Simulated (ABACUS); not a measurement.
## RaF2: equation of state with PBE

RaF2:

```xyz
3
Lattice="0.0000 3.1840 3.1840 3.1840 0.0000 3.1840 3.1840 3.1840 0.0000" Properties=species:S:1:pos:R:3 pbc="T T T"
Ra    0.0000    0.0000    0.0000
F     4.7760    4.7760    4.7760
F     1.5920    1.5920    1.5920
```

* Program: ABACUS 3.10.1
* Task: equation of state
* Functional: PBE
* Potentials or basis: PseudoDojo NC SR 0.4.1 PBE standard, unnamed-code NC actinides
* Cutoff: 1143 eV
* Density cutoff: 4572 eV
* Basis: plane waves
* k mesh: 7 × 7 × 7
* Occupations: fermi-dirac, width 0.05 eV
* Spin: no spin polarisation

```json
{
  "Equilibrium volume": "22.23 Å³/atom",
  "Bulk modulus": "49 GPa",
  "Pressure derivative of the bulk modulus": "4.8"
}
```

Energy against volume, from the lowest point:
```csv
volume (Å³/atom),energy (meV/atom)
20.659,19.52
21.089,9.81
21.519,3.56
21.950,0.40
22.380,0.00
22.810,2.07
```

All runs of the series together: 69 s on 4 threads of Intel(R) Xeon(R) 6975P-C (Granite Rapids), on a shared host.

 PBE usually gives volumes a little too large and moduli too small.
